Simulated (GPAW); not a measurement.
## HfGe in GPAW: convergence with k mesh

Input of the first run (k mesh 2 × 2 × 2); the others differ in this setting and in those tied to it:

File run.py:

```python
from ase.dft.bandgap import bandgap
from ase.io import read, write
from ase.units import GPa
from gpaw import GPAW, PW, setup_paths

setup_paths.insert(0, '.')

atoms = read('HfGe.xyz')

calc = GPAW(mode=PW(600),
            xc='PBE',
            kpts={'size': (2, 2, 2), 'gamma': True},
            occupations={'name': 'fermi-dirac', 'width': 0.05},
            setups={'Ge': 'jth', 'Hf': 'jth'},
            nbands=-10,
            convergence={'density': 1e-05, 'energy': 1e-05},
            maxiter=100,
            txt='gpaw.txt')
atoms.calc = calc
energy = atoms.get_potential_energy()
forces = atoms.get_forces()
stress = atoms.get_stress()
calc.write('gs.gpw')
write('result.traj', atoms)
print(f'Energy: {energy:.6f} eV')
print('Forces (eV/A):')
print(forces.round(4))
print('Stress (GPa):', (stress / GPa).round(3))
print('Fermi level:', round(calc.get_fermi_level(), 4), 'eV')
print(f'Gap: {bandgap(calc)[0]:.4f} eV, direct: {bandgap(calc, direct=True)[0]:.4f} eV')
```

HfGe.xyz

```xyz
2
Lattice="3.9335093854 0.0000000000 0.0000000000 -1.9667546927 3.4065190538 0.0000000000 0.0000000000 0.0000000000 3.5096193900" Properties=species:S:1:pos:R:3 pbc="T T T"
Hf     0.0000000000      0.0000000000      1.7548096950
Ge    -0.0000000002      2.2710127026      1.7548096950
```

Potentials or basis: JTH PAW 2.0, PBE, pw.

Launch:

```sh
$ OMP_NUM_THREADS=1 python run.py
```

The cell was built by a generator and needn't be a form met in nature.

Hardware: 1 thread of Arm Neoverse V1, with other jobs on the host.

```tsv
k mesh	energy less the tightest run, at zero smearing (meV/atom)	pressure (GPa)	gap on the mesh (eV)	SCF cycles	CPU time (s)	peak memory (GiB)
2 × 2 × 2	283.81	40.18	0.000	9	5.8	0.15
3 × 3 × 3	-163.26	37.54	0.549	9	6.5	0.15
4 × 4 × 4	-1.43	37.73	0.000	10	10	0.16
5 × 5 × 5	-2.31	38.44	0.068	10	13	0.16
6 × 6 × 6	-2.97	37.61	0.000	10	20	0.17
7 × 7 × 7	3.44	38.18	0.000	10	24	0.17
9 × 9 × 8	0.22	38.01	0.000	9	38	0.19
10 × 10 × 10	0.00	37.98	0.000	9	52	0.21
```

Against the tightest run, the energy stays within 1 meV/atom from 9 × 9 × 8 on; the pressure stays within 0.1 GPa from 9 × 9 × 8 on; the gap on the mesh stays within 0.01 eV from 6 × 6 × 6 on. Meshes of other sizes hit other points, so gaps and Fermi surfaces needn't settle smoothly. The tightest run that finished is the yardstick and may itself not be fully converged.

Caveat, for the tightest run too: the program truncates these outside data sets; the pressure on the cell as given is tens of GPa. The run has no spin-orbit coupling, so splittings on Hf are missing.
